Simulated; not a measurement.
# C₃H₉BSi: geometry optimisation

The task: find the minimum of C₃H₉BSi nearest to the start.

The runs use an electronic-structure code; RKS r2SCAN-D4/def2-SVP.

**1. Starting geometry**

SMILES `C[SiH]1BCC1`, 14 atoms, charge 0, spin multiplicity 1.

Atoms are counted from 1 here; the program's logs count them from 0.

Bond lengths: C1–Si2 1.900 Å, C1–H6 1.109 Å, C1–H7 1.109 Å, C1–H8 1.109 Å, Si2–B3 2.041 Å, Si2–C5 1.936 Å, Si2–H9 1.513 Å, B3–C4 1.577 Å, B3–H10 1.216 Å, C4–C5 1.562 Å, C4–H11 1.127 Å, C4–H12 1.113 Å, C5–H13 1.110 Å, C5–H14 1.110 Å. Angles: Si2–C1–H6 110.3°, Si2–C1–H7 111.2°, Si2–C1–H8 110.9°, H6–C1–H7 108.2°, H6–C1–H8 108.1°, H7–C1–H8 108.1°, C1–Si2–B3 117.6°, C1–Si2–C5 114.1°, C1–Si2–H9 108.7°, B3–Si2–C5 75.7°, B3–Si2–H9 121.6°, C5–Si2–H9 115.8°, Si2–B3–C4 86.8°, Si2–B3–H10 143.8°, C4–B3–H10 129.3°, B3–C4–C5 102.2°, B3–C4–H11 99.0°, B3–C4–H12 122.1° and more.

Geometry (Å):

```tsv
atom	x (Å)	y (Å)	z (Å)
C1	-1.03846	-1.17812	1.42954
Si2	0.10209	0.25629	0.92894
B3	1.63631	-0.15823	-0.35225
C4	0.68695	0.33732	-1.50989
C5	-0.40496	1.13070	-0.72282
H6	-2.01209	-0.78699	1.79011
H7	-1.23325	-1.85282	0.57186
H8	-0.58614	-1.77826	2.24480
H9	0.29138	1.16491	2.12384
H10	2.78444	-0.55479	-0.41362
H11	0.26083	-0.65712	-1.82673
H12	1.08299	0.78119	-2.45108
H13	-1.44158	1.05863	-1.11223
H14	-0.14163	2.20798	-0.67168
```

**2. Relaxation**

Contents of input.yaml:

```yaml
crystal:
  periodic: [false, false, false]
  atoms:
    - { symbol: C, position_ang: [-1.038463, -1.178118, 1.42954] }
    - { symbol: Si, position_ang: [0.102094, 0.256291, 0.928939] }
    - { symbol: B, position_ang: [1.636311, -0.158226, -0.352248] }
    - { symbol: C, position_ang: [0.686949, 0.337318, -1.509887] }
    - { symbol: C, position_ang: [-0.404956, 1.130704, -0.722816] }
    - { symbol: H, position_ang: [-2.012088, -0.786991, 1.790106] }
    - { symbol: H, position_ang: [-1.233248, -1.852823, 0.571862] }
    - { symbol: H, position_ang: [-0.586143, -1.77826, 2.244799] }
    - { symbol: H, position_ang: [0.291383, 1.164905, 2.123839] }
    - { symbol: H, position_ang: [2.784444, -0.554787, -0.413619] }
    - { symbol: H, position_ang: [0.260833, -0.65712, -1.826727] }
    - { symbol: H, position_ang: [1.082993, 0.78119, -2.451076] }
    - { symbol: H, position_ang: [-1.441576, 1.058634, -1.11223] }
    - { symbol: H, position_ang: [-0.141632, 2.207982, -0.671683] }
basis:
  gaussian: { orbitals: def2-SVP }
hamiltonian:
  xc: r2scan
  dispersion: d4
output:
  forces: true
relax:
  f_tol: 0.003
  max_steps: 120
```

On the command line:

```console
$ dft run input.yaml --threads 1 --pin off --max-ram 2560MiB --backend cpu --events-out ev --progress --plain --runs-dir out
```

The log of the run:

```text
Warning: RAYON_NUM_THREADS=1 ignored (pool sized by the plan → 1); use --threads N
The last accepted step is kept in <dir> (removed where the run ends without a failure and the disk answers)
Engine: dft, aarch64-unknown-linux-gnu
Functional definition: r2SCAN
  parameter k0 = 0.174
  parameter k1 = 0.065
  parameter a1 = 4.9479
  exchange = r2scan_x(k0 = k0, k1 = k1, a1 = a1)
  correlation = r2scan_c
1346 factors; their error is unknown
mean field evaluation 1: about -11790.2613 eV, gradient 6.7e1 eV
mean field evaluation 2: about -11776.6526 eV, gradient 9.4e1 eV
mean field evaluation 4: about -11801.8926 eV, gradient 4.9e0 eV
mean field evaluation 8: about -11801.9608 eV, gradient 6.8e-2 eV
mean field evaluation 16: about -11801.8852 eV, gradient 9.7e-5 eV
mean field -11801.88519383 eV, -433.7112812680 hartree, gradient 6.8e-6 eV, S^2 0.000000; 0 other end points of the search recorded, 0 dependent functions left out
the calculation of the forces begins
reference -11801.88520542 eV, -433.7112816941 hartree; 23, 23 occupied and 96, 96 virtual orbitals, 1346 factors
relax step   1: F+E_penalty+E_count = -11801.95989010 eV  Δ(F+E_penalty+E_count) = +0.000e0 eV  max|allowed force component| = 2.138e-1 eV/Å  Δτ_max = 0.0000 Å  (29 SCF iters, accepted)
these checks for a lower state are left out or cut short: starts, cluster_reference, orbital_swaps, neighbouring_geometries, increment
1346 factors; their error is unknown
mean field -11801.89490209 eV, -433.7116380400 hartree, gradient 1.5e-5 eV, S^2 0.000000; 0 other end points of the search recorded, 0 dependent functions left out
the calculation of the forces begins
reference -11801.89491365 eV, -433.7116384649 hartree; 23, 23 occupied and 96, 96 virtual orbitals, 1346 factors
relax step   2: F+E_penalty+E_count = -11801.96971948 eV  Δ(F+E_penalty+E_count) = -9.829e-3 eV  max|allowed force component| = 7.600e-2 eV/Å  Δτ_max = 0.0147 Å  (30 SCF iters, accepted)
these checks for a lower state are left out or cut short: starts, cluster_reference, orbital_swaps, neighbouring_geometries, increment
1346 factors; their error is unknown
mean field evaluation 32: about -11801.8963 eV, gradient 1.4e-5 eV
mean field -11801.89632686 eV, -433.7116903994 hartree, gradient 1.5e-5 eV, S^2 0.000000; 0 other end points of the search recorded, 0 dependent functions left out
the calculation of the forces begins
reference -11801.89633840 eV, -433.7116908237 hartree; 23, 23 occupied and 96, 96 virtual orbitals, 1346 factors
relax step   3: F+E_penalty+E_count = -11801.97126765 eV  Δ(F+E_penalty+E_count) = -1.548e-3 eV  max|allowed force component| = 2.950e-2 eV/Å  Δτ_max = 0.0149 Å  (30 SCF iters, accepted)
these checks for a lower state are left out or cut short: starts, cluster_reference, orbital_swaps, neighbouring_geometries, increment
1346 factors; their error is unknown
mean field -11801.89667615 eV, -433.7117032357 hartree, gradient 1.4e-5 eV, S^2 0.000000; 0 other end points of the search recorded, 0 dependent functions left out
the calculation of the forces begins
reference -11801.89668770 eV, -433.7117036599 hartree; 23, 23 occupied and 96, 96 virtual orbitals, 1346 factors
relax step   4: F+E_penalty+E_count = -11801.97167074 eV  Δ(F+E_penalty+E_count) = -4.031e-4 eV  max|allowed force component| = 2.755e-2 eV/Å  Δτ_max = 0.0149 Å  (30 SCF iters, accepted)
these checks for a lower state are left out or cut short: starts, cluster_reference, orbital_swaps, neighbouring_geometries, increment
1346 factors; their error is unknown
mean field -11801.89727206 eV, -433.7117251349 hartree, gradient 1.4e-5 eV, S^2 0.000000; 0 other end points of the search recorded, 0 dependent functions left out
the calculation of the forces begins
reference -11801.89728360 eV, -433.7117255591 hartree; 23, 23 occupied and 96, 96 virtual orbitals, 1346 factors
relax step   5: F+E_penalty+E_count = -11801.97238391 eV  Δ(F+E_penalty+E_count) = -7.132e-4 eV  max|allowed force component| = 2.810e-2 eV/Å  Δτ_max = 0.0301 Å  (29 SCF iters, accepted)
these checks for a lower state are left out or cut short: starts, cluster_reference, orbital_swaps, neighbouring_geometries, increment
1346 factors; their error is unknown
mean field -11801.89757881 eV, -433.7117364076 hartree, gradient 1.5e-5 eV, S^2 0.000000; 0 other end points of the search recorded, 0 dependent functions left out
the calculation of the forces begins
reference -11801.89759035 eV, -433.7117368318 hartree; 23, 23 occupied and 96, 96 virtual orbitals, 1346 factors
relax step   6: F+E_penalty+E_count = -11801.97283921 eV  Δ(F+E_penalty+E_count) = -4.553e-4 eV  max|allowed force component| = 2.342e-2 eV/Å  Δτ_max = 0.0427 Å  (29 SCF iters, accepted)
these checks for a lower state are left out or cut short: starts, cluster_reference, orbital_swaps, neighbouring_geometries, increment
1346 factors; their error is unknown
mean field -11801.89767478 eV, -433.7117399348 hartree, gradient 1.5e-5 eV, S^2 0.000000; 0 other end points of the search recorded, 0 dependent functions left out
the calculation of the forces begins
reference -11801.89768633 eV, -433.7117403589 hartree; 23, 23 occupied and 96, 96 virtual orbitals, 1346 factors
relax step   7: F+E_penalty+E_count = -11801.97290953 eV  Δ(F+E_penalty+E_count) = -7.032e-5 eV  max|allowed force component| = 2.204e-2 eV/Å  Δτ_max = 0.0062 Å  (30 SCF iters, accepted)
these checks for a lower state are left out or cut short: starts, cluster_reference, orbital_swaps, neighbouring_geometries, increment
1346 factors; their error is unknown
mean field evaluation 64: about -11801.8977 eV, gradient 2.8e-4 eV
mean field -11801.89770735 eV, -433.7117411316 hartree, gradient 1.0e-5 eV, S^2 0.000000; 0 other end points of the search recorded, 0 dependent functions left out
the calculation of the forces begins
reference -11801.89771889 eV, -433.7117415558 hartree; 23, 23 occupied and 96, 96 virtual orbitals, 1346 factors
relax step   8: F+E_penalty+E_count = -11801.97293307 eV  Δ(F+E_penalty+E_count) = -2.354e-5 eV  max|allowed force component| = 2.362e-2 eV/Å  Δτ_max = 0.0054 Å  (24 SCF iters, accepted)
these checks for a lower state are left out or cut short: starts, cluster_reference, orbital_swaps, neighbouring_geometries, increment
1346 factors; their error is unknown
mean field -11801.89775027 eV, -433.7117427087 hartree, gradient 1.4e-5 eV, S^2 0.000000; 0 other end points of the search recorded, 0 dependent functions left out
the calculation of the forces begins
reference -11801.89776181 eV, -433.7117431329 hartree; 23, 23 occupied and 96, 96 virtual orbitals, 1346 factors
relax step   9: F+E_penalty+E_count = -11801.97297246 eV  Δ(F+E_penalty+E_count) = -3.939e-5 eV  max|allowed force component| = 3.508e-3 eV/Å  Δτ_max = 0.0031 Å  (23 SCF iters, accepted)
these checks for a lower state are left out or cut short: starts, cluster_reference, orbital_swaps, neighbouring_geometries, increment
1346 factors; their error is unknown
mean field -11801.89774951 eV, -433.7117426809 hartree, gradient 1.9e-5 eV, S^2 0.000000; 0 other end points of the search recorded, 0 dependent functions left out
the calculation of the forces begins
reference -11801.89776105 eV, -433.7117431051 hartree; 23, 23 occupied and 96, 96 virtual orbitals, 1346 factors
relax step  10: F+E_penalty+E_count = -11801.97297278 eV  Δ(F+E_penalty+E_count) = -3.257e-7 eV  max|allowed force component| = 3.188e-3 eV/Å  Δτ_max = 0.0014 Å  (22 SCF iters, accepted)
these checks for a lower state are left out or cut short: starts, cluster_reference, orbital_swaps, neighbouring_geometries, increment
1346 factors; their error is unknown
mean field -11801.89775114 eV, -433.7117427407 hartree, gradient 6.9e-5 eV, S^2 0.000000; 0 other end points of the search recorded, 0 dependent functions left out
the calculation of the forces begins
reference -11801.89776268 eV, -433.7117431649 hartree; 23, 23 occupied and 96, 96 virtual orbitals, 1346 factors
relax step  11: F+E_penalty+E_count = -11801.97297516 eV  Δ(F+E_penalty+E_count) = -2.373e-6 eV  max|allowed force component| = 6.141e-4 eV/Å  Δτ_max = 0.0004 Å  (19 SCF iters, accepted)
1346 factors; their error is unknown
mean field evaluation 96: about -11801.8977 eV, gradient 4.6e-2 eV
mean field -11801.89775114 eV, -433.7117427407 hartree, gradient 6.9e-5 eV, S^2 0.000000; 1 other end points of the search recorded, 0 dependent functions left out
the calculation of the forces begins
reference -11801.89776268 eV, -433.7117431649 hartree; 23, 23 occupied and 96, 96 virtual orbitals, 1346 factors
Total energy: -11801.97298670 eV, -433.7145075966 hartree
Atom 0 at    -1.013864    -1.166170     1.386249 Å, force     0.000382     0.000177    -0.000124 eV/Å
Atom 1 at     0.112192     0.287257     0.947677 Å, force    -0.000446    -0.000438     0.000024 eV/Å
Atom 2 at     1.632500    -0.144795    -0.333223 Å, force    -0.000279     0.000165    -0.000006 eV/Å
Atom 3 at     0.648011     0.280685    -1.490002 Å, force     0.000263     0.000074    -0.000614 eV/Å
Atom 4 at    -0.391264     1.139059    -0.701861 Å, force     0.000230     0.000099     0.000306 eV/Å
Atom 5 at    -1.995676    -0.800964     1.729605 Å, force     0.000018     0.000077    -0.000028 eV/Å
Atom 6 at    -1.180122    -1.818693     0.514609 Å, force    -0.000031     0.000019     0.000097 eV/Å
Atom 7 at    -0.579717    -1.779478     2.191787 Å, force    -0.000118     0.000060    -0.000078 eV/Å
Atom 8 at     0.260438     1.165322     2.157314 Å, force     0.000134     0.000007     0.000018 eV/Å
Atom 9 at     2.788137    -0.487522    -0.403076 Å, force    -0.000015     0.000097     0.000004 eV/Å
Atom 10 at     0.182668    -0.694965    -1.767527 Å, force    -0.000061    -0.000092     0.000234 eV/Å
Atom 11 at     1.034064     0.691609    -2.441659 Å, force    -0.000086    -0.000061     0.000213 eV/Å
Atom 12 at    -1.430932     1.102001    -1.068336 Å, force     0.000073    -0.000065    -0.000087 eV/Å
Atom 13 at    -0.079535     2.197353    -0.692758 Å, force    -0.000065    -0.000120     0.000042 eV/Å
Dipole moment:    -0.126111    -0.094945    -0.100019 e Å
```

Wall time 78 s (1 thread of Arm Neoverse V2, shared host); peak memory 0.17 GiB.

The steps of the relaxation:

```tsv
step	energy from step 1 (eV)	largest force component (eV/Å)
1	0.0000	0.2138
2	-0.0098	0.0760
3	-0.0114	0.0295
4	-0.0118	0.0275
5	-0.0125	0.0281
6	-0.0129	0.0234
7	-0.0130	0.0220
8	-0.0130	0.0236
9	-0.0131	0.0035
10	-0.0131	0.0032
11	-0.0131	0.0006
```

Bond lengths before and after, largest changes first:

```tsv
bond	before (Å)	after (Å)	change (Å)
Si2–C5	1.936	1.924	-0.013
C4–H11	1.127	1.116	-0.011
Si2–H9	1.513	1.502	-0.011
C1–Si2	1.900	1.890	-0.010
B3–H10	1.216	1.207	-0.009
C4–H12	1.113	1.106	-0.007
C1–H8	1.109	1.102	-0.007
C1–H6	1.109	1.102	-0.007
```

**3. What came out**

```
             quantity      value
        energy gained  0.0131 eV
root mean square move    0.066 Å
        dipole moment     0.90 D
```

In words: Bond lengths: C1–Si2 1.890 Å, C1–H6 1.102 Å, C1–H7 1.101 Å, C1–H8 1.102 Å, Si2–B3 2.034 Å, Si2–C5 1.924 Å, Si2–H9 1.502 Å, B3–C4 1.577 Å, B3–H10 1.207 Å, C4–C5 1.561 Å, C4–H11 1.116 Å, C4–H12 1.106 Å, C5–H13 1.103 Å, C5–H14 1.103 Å. Angles: Si2–C1–H6 110.4°, Si2–C1–H7 111.2°, Si2–C1–H8 111.3°, H6–C1–H7 108.0°, H6–C1–H8 107.9°, H7–C1–H8 108.0°, C1–Si2–B3 115.3°, C1–Si2–C5 112.6°, C1–Si2–H9 108.8°, B3–Si2–C5 75.5°, B3–Si2–H9 123.9°, C5–Si2–H9 117.2°, Si2–B3–C4 86.4°, Si2–B3–H10 144.3°, C4–B3–H10 129.2°, B3–C4–C5 101.2°, B3–C4–H11 101.9°, B3–C4–H12 120.9° and more. No frequencies were computed here.
